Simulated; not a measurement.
# Al3Hg: a trial structure relaxed, part 3 of 3

Aim: relax Al3Hg from this start, ReO3 type (Pm-3m, No. 221), and see where it ends.

DFT PBE, scalar-relativistic, plane waves, PAW.

## 4. Full relaxation

input.yaml

```yaml
crystal:
  lattice:
    - [5.2110742791, 0.0, 0.0]
    - [0.0, 5.2110742791, 0.0]
    - [0.0, 0.0, 5.2110742791]
  atoms:
    - { symbol: Al, position: [0.5, 0.0, 0.0] }
    - { symbol: Al, position: [0.0, 0.5, 0.0] }
    - { symbol: Al, position: [0.0, 0.0, 0.5] }
    - { symbol: Hg, position: [0.0, 0.0, 0.0] }
basis:
  ecutwfc: 420
kpoints:
  mp_grid: { grid: [10, 10, 10] }
hamiltonian:
  xc: pbe
scf:
  occupations: { method: gaussian, width: 0.1 }
output:
  forces: true
  stress: true
  eigenvalues: true
relax:
  adjacent_minimum: "off"
  f_tol: 0.01
  max_steps: 80
  cell: { stress_tol: 0.05 }
```

Run with:

```console
dft run input.yaml --threads 1 --pin off --max-ram 2560MiB --backend cpu --events-out ev --progress --plain --runs-dir out
```

Standard output:

```text
Warning: RAYON_NUM_THREADS=1 ignored (pool sized by the plan → 1); use --threads N
Engine: dft, aarch64-unknown-linux-gnu
Pseudopotentials: kind: paw
Pseudopotential: Al, paw, valence charge 3, recommended cutoff 420 eV (normal), Al.paw
Pseudopotential: Hg, paw, valence charge 20, recommended cutoff 420 eV (normal), Hg.paw
Functional definition: PBE
  parameter kappa = 0.804
  parameter beta = 0.06672455060314922
  exchange = pbe_x(kappa = kappa, mu = beta*pi^2/3)
  correlation = pbe_c(beta = beta)
Crystal: 4 atoms, lattice volume = 141.508 Å³
Basis set: ecut = 420 eV, 2777 PW (Γ), exchange–correlation on 72×72×72 points (8 copies of the dense FFT grid, shifted against one another)
Bands: 19, of which v1, the nominal top of the filled ones, is band 15 counted from 1 (14 counted from 0)
Symmetry: 48 space group operations
Space group: Pm-3m (ITA 221), of the structure as read, at distance tolerance 5.2e-5 Å
k-points: 56 of 1000
Non-local potential: Al, projectors of the file, l = 0: 2, l = 1: 2, l = 2: 1
Non-local potential: Hg, projectors of the file, l = 0: 3, l = 1: 2, l = 2: 2, l = 3: 1
PAW form: soft (Blöchl's): semilocal exchange-correlation on the pseudo side does not see the compensation charge
PAW one-centre angular grid: Al, 110 points (default); XC on 64 Gauss nodes
PAW one-centre angular grid: Hg, 590 points (default); XC on 64 Gauss nodes
Initial density: superposition of atomic densities (neutral atoms: chi_scale 0, normalization atom), corrected by the library's trained network
Initial wavefunctions: pseudopotential atomic-orbital guess
Functional: x = pbe(κ = 0.804, μ = 0.2195149727645171), c = pbe(β = 0.06672455060314922)
SCF iter   1: F=—  HF=-15421.957204 eV  |F-HF|=—  |Δ(HF+E_count)|=         —  Δρ=2.19e-3  dr2=2.95e-3  ethr=1.77e-3  ⟨swp⟩=7.2  Hψ=5965  notcnv=0
preconditioner: auto → LDOS  [metal: Δε(μ)=0.011 eV  Ē_g=7.670 eV  σ=0.100 eV  W_gap=0.06  n_scr=26 (ndim 8)  ℏωp=14.3 eV  f_vac=0.067  D(μ)=3.91/eV (n_scr^D=26)  β→1.0]
SCF iter   2: F=—  HF=-15421.962969 eV  |F-HF|=—  |Δ(HF+E_count)|=   5.76e-3  Δρ=4.97e-4  dr2=4.43e-4  ethr=1.02e-5  ⟨swp⟩=2.0  Hψ=1996  notcnv=0  defer=2
SCF iter   3: F=—  HF=-15421.963451 eV  |F-HF|=—  |Δ(HF+E_count)|=   4.82e-4  Δρ=3.06e-4  dr2=1.46e-4  ethr=1.53e-6  ⟨swp⟩=2.0  Hψ=1839  notcnv=0  defer=2
SCF iter   4: F=—  HF=-15421.963478 eV  |F-HF|=—  |Δ(HF+E_count)|=   2.72e-5  Δρ=1.02e-4  dr2=2.67e-5  ethr=5.04e-7  ⟨swp⟩=2.0  Hψ=1828  notcnv=0  defer=2
SCF iter   5: F=—  HF=-15421.963573 eV  |F-HF|=—  |Δ(HF+E_count)|=   9.44e-5  Δρ=2.18e-5  dr2=1.95e-6  ethr=9.21e-8  ⟨swp⟩=2.5  Hψ=1796  notcnv=0  defer=2
SCF iter   6: F=-15421.963574 eV  HF=-15421.963574 eV  |F-HF|=6.23e-8  |Δ(HF+E_count)|=   1.74e-6  Δρ=5.04e-6  dr2=6.90e-8  ethr=3.45e-10  ⟨swp⟩=5.0  Hψ=5092  notcnv=0
SCF 1 converged in 6 iterations: F = -15421.963574 eV  dr2 = 6.90e-8
relax step   1: F+E_penalty+E_count = -15421.96357433 eV  Δ(F+E_penalty+E_count) = +0.000e0 eV  max|allowed force component| = 2.756e-30 eV/Å  Δτ_max = 0.0000 Å  P = +0.243 GPa  Ω = 141.508 Å³  (6 SCF iters, dr2 threshold 1.00e-7 eV, accepted)
Crystal: 4 atoms, lattice volume = 142.716 Å³
Basis set: ecut = 420 eV, 2801 PW (Γ), exchange–correlation on 72×72×72 points (8 copies of the dense FFT grid, shifted against one another)
Initial density: handed on by an earlier stage of this run
Initial wavefunctions: those handed on with the density
iter 1 solved again at ethr=8.32e-7 eV; its pass at ethr=3.10e-3 eV (dr2=2.41e-4 eV) is discarded
SCF iter   1: F=—  HF=-15421.964637 eV  |F-HF|=—  |Δ(HF+E_count)|=         —  Δρ=4.67e-4  dr2=6.33e-4  ethr=8.32e-7  ⟨swp⟩=2.4  Hψ=6346  notcnv=0
eigensolver tolerance schedule calibrated: the retry pair's looser diagonalisation under-reported the residual by θ = 0.62 (0.17/decade); ethr = c·dr2/N_el runs at the constant in force after the calibration composes with the one it found (an armed cap, an earlier calibration), c = 3.3e-2
preconditioner: auto → LDOS  [metal: Δε(μ)=0.022 eV  Ē_g=7.647 eV  σ=0.100 eV  W_gap=0.13  n_scr=26 (ndim 8)  ℏωp=14.2 eV  f_vac=0.065  D(μ)=3.83/eV (n_scr^D=26)  β→1.0]
SCF iter   2: F=—  HF=-15421.964480 eV  |F-HF|=—  |Δ(HF+E_count)|=   1.57e-4  Δρ=2.03e-4  dr2=5.64e-5  ethr=7.27e-7  ⟨swp⟩=2.0  Hψ=1836  notcnv=0
SCF iter   3: F=—  HF=-15421.964540 eV  |F-HF|=—  |Δ(HF+E_count)|=   6.06e-5  Δρ=1.43e-4  dr2=3.03e-5  ethr=6.47e-8  ⟨swp⟩=2.0  Hψ=1895  notcnv=0
SCF iter   4: F=—  HF=-15421.964532 eV  |F-HF|=—  |Δ(HF+E_count)|=   8.41e-6  Δρ=1.14e-5  dr2=3.56e-7  ethr=3.47e-8  ⟨swp⟩=2.4  Hψ=1872  notcnv=0
SCF iter   5: F=-15421.964532 eV  HF=-15421.964532 eV  |F-HF|=8.10e-9  |Δ(HF+E_count)|=   2.21e-8  Δρ=2.09e-6  dr2=1.16e-8  ethr=1.69e-10  ⟨swp⟩=5.6  Hψ=4752  notcnv=0
SCF 2 converged in 5 iterations: F = -15421.964532 eV  dr2 = 1.16e-8
relax step   2: F+E_penalty+E_count = -15421.96453180 eV  Δ(F+E_penalty+E_count) = -9.575e-4 eV  max|allowed force component| = 2.946e-30 eV/Å  Δτ_max = 0.0000 Å  P = +0.055 GPa  Ω = 142.716 Å³  energy of the carried Pulay correction = -1.607e-4 eV  (5 SCF iters, dr2 threshold 1.47e-7 eV, accepted)
Crystal: 4 atoms, lattice volume = 143.075 Å³
iter 1 solved again at ethr=7.38e-8 eV; its pass at ethr=3.10e-3 eV (dr2=2.14e-5 eV) is discarded
SCF iter   1: F=—  HF=-15421.964493 eV  |F-HF|=—  |Δ(HF+E_count)|=         —  Δρ=1.37e-4  dr2=5.54e-5  ethr=7.38e-8  ⟨swp⟩=2.4  Hψ=6348  notcnv=0
eigensolver tolerance schedule calibrated: the retry pair's looser diagonalisation under-reported the residual by θ = 0.61 (0.13/decade); ethr = c·dr2/N_el runs at the constant in force after the calibration composes with the one it found (an armed cap, an earlier calibration), c = 5.7e-2
preconditioner: auto → LDOS  [metal: Δε(μ)=0.024 eV  Ē_g=7.625 eV  σ=0.100 eV  W_gap=0.13  n_scr=26 (ndim 8)  ℏωp=14.2 eV  f_vac=0.066  D(μ)=3.83/eV (n_scr^D=26)  β→1.0]
SCF iter   2: F=—  HF=-15421.964553 eV  |F-HF|=—  |Δ(HF+E_count)|=   5.96e-5  Δρ=5.96e-5  dr2=4.80e-6  ethr=7.38e-8  ⟨swp⟩=2.0  Hψ=1832  notcnv=0
SCF iter   3: F=—  HF=-15421.964548 eV  |F-HF|=—  |Δ(HF+E_count)|=   4.60e-6  Δρ=4.16e-5  dr2=2.60e-6  ethr=9.39e-9  ⟨swp⟩=2.0  Hψ=1892  notcnv=0
SCF iter   4: F=—  HF=-15421.964547 eV  |F-HF|=—  |Δ(HF+E_count)|=   7.16e-7  Δρ=3.23e-6  dr2=3.65e-8  ethr=5.09e-9  ⟨swp⟩=2.3  Hψ=1778  notcnv=0
SCF iter   5: F=-15421.964547 eV  HF=-15421.964547 eV  |F-HF|=1.08e-9  |Δ(HF+E_count)|=   3.16e-9  Δρ=7.17e-7  dr2=1.35e-9  ethr=1.49e-11  ⟨swp⟩=5.0  Hψ=3776  notcnv=0
SCF 3 converged in 5 iterations: F = -15421.964547 eV  dr2 = 1.35e-9
relax step   3: F+E_penalty+E_count = -15421.96454719 eV  Δ(F+E_penalty+E_count) = -1.540e-5 eV  max|allowed force component| = 5.933e-30 eV/Å  Δτ_max = 0.0000 Å  P = +0.001 GPa  Ω = 143.075 Å³  energy of the carried Pulay correction = -2.083e-4 eV  (5 SCF iters, dr2 threshold 7.64e-9 eV, accepted)
Initial wavefunctions: pseudopotential atomic-orbital guess (no wavefunctions were taken with the density)
iter 1 solved again at ethr=9.47e-7 eV; its pass at ethr=3.10e-3 eV (dr2=2.75e-4 eV) is discarded
SCF iter   1: F=—  HF=-15421.963755 eV  |F-HF|=—  |Δ(HF+E_count)|=         —  Δρ=9.89e-5  dr2=8.61e-7  ethr=9.47e-7  ⟨swp⟩=3.0  Hψ=8664  notcnv=0
eigensolver tolerance schedule: the retry pair's looser diagonalisation over-reported the residual by 317.98 of it (diagonalisation noise at 0.11 of the residual, at the tolerance the schedule requests for it); recorded, not acted on — ethr = c·dr2/N_el stays at c = 1.0e-1
preconditioner: auto → LDOS  [metal: Δε(μ)=0.022 eV  Ē_g=7.621 eV  σ=0.100 eV  W_gap=0.13  n_scr=26 (ndim 8)  ℏωp=14.2 eV  f_vac=0.066  D(μ)=3.84/eV (n_scr^D=26)  β→1.0]
SCF iter   2: F=—  HF=-15421.964759 eV  |F-HF|=—  |Δ(HF+E_count)|=   1.00e-3  Δρ=7.54e-6  dr2=1.98e-7  ethr=2.97e-9  ⟨swp⟩=2.9  Hψ=1923  notcnv=0
SCF iter   3: F=—  HF=-15421.964759 eV  |F-HF|=—  |Δ(HF+E_count)|=   5.55e-7  Δρ=4.26e-6  dr2=5.10e-8  ethr=6.82e-10  ⟨swp⟩=3.0  Hψ=1791  notcnv=0
SCF iter   4: F=—  HF=-15421.964760 eV  |F-HF|=—  |Δ(HF+E_count)|=   6.93e-7  Δρ=2.06e-6  dr2=1.73e-8  ethr=1.76e-10  ⟨swp⟩=2.9  Hψ=1790  notcnv=0
SCF iter   5: F=—  HF=-15421.964760 eV  |F-HF|=—  |Δ(HF+E_count)|=   6.10e-8  Δρ=6.63e-7  dr2=1.76e-9  ethr=5.97e-11  ⟨swp⟩=2.9  Hψ=1892  notcnv=0
SCF iter   6: F=—  HF=-15421.964760 eV  |F-HF|=—  |Δ(HF+E_count)|=   1.93e-9  Δρ=1.12e-7  dr2=4.86e-11  ethr=6.07e-12  ⟨swp⟩=2.6  Hψ=1721  notcnv=0
SCF iter   7: F=-15421.964760 eV  HF=-15421.964760 eV  |F-HF|=1.82e-12  |Δ(HF+E_count)|=  4.18e-11  Δρ=2.38e-8  dr2=2.80e-12  ethr=1.00e-12  ⟨swp⟩=5.2  Hψ=3788  notcnv=0
SCF 4 converged in 7 iterations: F = -15421.964760 eV  dr2 = 2.80e-12
relax step   4: F+E_penalty+E_count = -15421.96475966 eV  Δ(F+E_penalty+E_count) = -2.125e-4 eV  max|allowed force component| = 3.743e-30 eV/Å  Δτ_max = 0.0000 Å  P = +0.002 GPa  Ω = 143.075 Å³  stress off target by 1.69e-3 GPa  SCF on the basis re-selected at this cell (its energy is not comparable with the rows above)  (7 SCF iters)
basis re-selected at this cell: Δ(F+E_penalty+E_count) = -2.125e-4 eV, ΔP = +0.001 GPa vs the last step (what re-selecting the basis moved, of the pressure what is left beyond the Pulay correction that the steps carried, after the strain that the cell walked since its last selection, with what the two solves' SCF thresholds leave and, on support functions, any second-order correction that the steps lacked; it is no measure of the basis error at this ecutwfc). This SCF's stress stands 1.69e-3 GPa from its target on what of the cell is left free (relax.cell.stress_tol is 5.00e-2 GPa) and its largest allowed force component is 3.74e-30 eV/Å (relax.f_tol is 1.00e-2 eV/Å): within both
SCF converged after 7 iterations
Free energy (F): -15421.964760 eV
Harris-Foulkes:  -15421.964760 eV  (|F-HF|=1.82e-12)
Internal energy: -15421.945570 eV  (E = F + TS)
E sigma→0 (E₀):  -15421.955165 eV
Entropy (-TS):   -0.019190 eV (-4.797 meV/atom)
Fermi energy:    3.816060 eV
--- Per-component energies (eV) ---
  E_band       = -637.307430
  E_kinetic    = 659.406171
  E_local      = -4885.664293  (includes V_loc(G=0)·N_el)
  E_nonlocal   = 101.187080
  E_hartree    = 2138.387555
  E_xc         = -333.509207
  E_vxc        = -341.004868  (∫ρ·V_xc dr)
  E_paw        = -11343.152857  (= ΣΔE_a)
  E_vpaw       = -448.007411  (= ΣTr[D̂ρ^β])
  E_aug_tail   = 0.000918  (compensation charges beyond the density's cutoff)
  E_ewald      = -1758.600936
  E_smearing   = -0.019190  (= −TS)
  E_closure    = 0.000000  (closes the sum)
  Σ components = -15421.964760   (vs F -15421.964760, Δ=0.00e0)
--- Forces (eV/Å), atoms counted from 1 ---
  atom   1  Al    -0.00000000    -0.00000000     0.00000000
  atom   2  Al    -0.00000000     0.00000000    -0.00000000
  atom   3  Al    -0.00000000     0.00000000     0.00000000
  atom   4  Hg    -0.00000000    -0.00000000     0.00000000
  max |Σ_I F_I| component: 1.03e-29 eV/Å
--- Stress (GPa, compression-positive) ---
        0.001690       0.000000      -0.000000
        0.000000       0.001690      -0.000000
       -0.000000      -0.000000       0.001690
  P = ⅓ Tr σ = 0.0017 GPa (0.017 kbar)
--- Band table (eV; the first three rows and the last of 56) ---
  k-point 0: bands = ["-112.6480", "-61.0554", "-61.0554", "-61.0554", "-5.1556", "-5.1556", "-4.9616", "-4.4603", "-4.4603", "-4.4603", "1.6124", "1.6124", "1.6124", "1.9763", "1.9763", "3.1953", "6.4803", "6.4803", "6.4803"]
  k-point 1: bands = ["-112.6480", "-61.0554", "-61.0554", "-61.0554", "-5.1550", "-5.1444", "-4.9217", "-4.4628", "-4.4628", "-4.4601", "0.7898", "1.6480", "1.6480", "1.9991", "2.5540", "3.5752", "6.2888", "6.3899", "6.3899"]
  k-point 2: bands = ["-112.6480", "-61.0555", "-61.0554", "-61.0554", "-5.1533", "-5.1251", "-4.7950", "-4.4696", "-4.4696", "-4.4597", "-0.1290", "1.7466", "1.7466", "2.0624", "2.8198", "4.6086", "5.8760", "6.0801", "6.0801"]
  k-point 55: bands = ["-112.6480", "-61.0555", "-61.0555", "-61.0555", "-4.9029", "-4.9029", "-4.5202", "-4.5202", "-4.5202", "-3.1679", "-1.0792", "-1.0792", "-1.0792", "3.0311", "3.0311", "3.0311", "6.2810", "9.0498", "9.0498"]
--- Relaxed structure (3 steps of the walk, 3 accepted, 1 SCFs on fresh bases) ---
  F+E_penalty+E_count = -15421.96475966 eV   max|allowed force component| = 3.743e-30 eV/Å   (the final SCF, on the basis selected at the relaxed cell)
  cell:  # Å, volume = 143.0752 Å³
    - [5.230238216696228, -7.061743129419865e-34, 3.209883240645393e-35]
    - [-4.8148248609680905e-34, 5.230238216696228, 0.0]
    - [-3.209883240645393e-35, 0.0, 5.230238216696228]
  atoms:
    - { symbol: Al, position: [0.5000000000000001, -3.25008188747211e-48, -2.2758591506435046e-48] }
    - { symbol: Al, position: [-1.2946872255686596e-47, 0.5000000000000001, -1.750701753322605e-49] }
    - { symbol: Al, position: [-3.1511895931986987e-48, -4.6393596463049e-48, 0.5000000000000001] }
    - { symbol: Hg, position: [-5.21709122490136e-47, 1.1116956133598538e-47, 1.9257719286548642e-48] }
```

Run time: 37 s. Hardware: 1 thread of Arm Neoverse V1, shared host; peak memory 0.43 GiB.

Relaxation path:

| step | energy from step 1 (eV/cell) | largest force component (eV/Å) | pressure (GPa) | volume (Å³) |
| --- | --- | --- | --- | --- |
| 1 | 0.0000 | 0.0000 | 0.24 | 141.51 |
| 2 | -0.0010 | 0.0000 | 0.06 | 142.72 |
| 3 | -0.0010 | 0.0000 | 0.00 | 143.08 |
| 4 | -0.0012 | 0.0000 | 0.00 | 143.08 |

Step 1 is the start. Step 4 repeats the geometry before it on a plane-wave basis chosen anew for that cell, so its energy need not be comparable with the rows above.

|  | before | after | change |
| --- | --- | --- | --- |
| a (Å) | 5.211 | 5.230 | +0.4 % |
| b (Å) | 5.211 | 5.230 | +0.4 % |
| c (Å) | 5.211 | 5.230 | +0.4 % |
| volume (Å³/atom) | 35.38 | 35.77 | +1.1 % |
| shortest distance (Å) | 2.606 | 2.615 | +0.4 % |
| space group (0.01 Å) | Pm-3m | Pm-3m | same |

The run keeps the 48 symmetry operations of the start, so it could not have lowered the symmetry.

## 5. Results

What follows sums up all 3 parts. Changes of volume or cell count from the first structure of part 1.

Formation energies count from the elements, computed with the same settings in runs not shown here.

```
                          quantity                                                                      value
                              cell  a = 5.230 Å, b = 5.230 Å, c = 5.230 Å, α = 90.00°, β = 90.00°, γ = 90.00°
                       space group                                                            Pm-3m (No. 221)
                            volume                                                              35.77 Å³/atom
                   gap on the mesh                                                               none (metal)
formation energy from the elements                                                             +1.000 eV/atom
```

What this shows: The space group stayed Pm-3m, and from the first guess the volume went from 22.16 to 35.77 Å³/atom. The formation energy of +1.00 eV/atom is positive, so the elements lie lower than this structure; another structure of the compound can lie lower. The runs treat Hg without spin-orbit coupling.
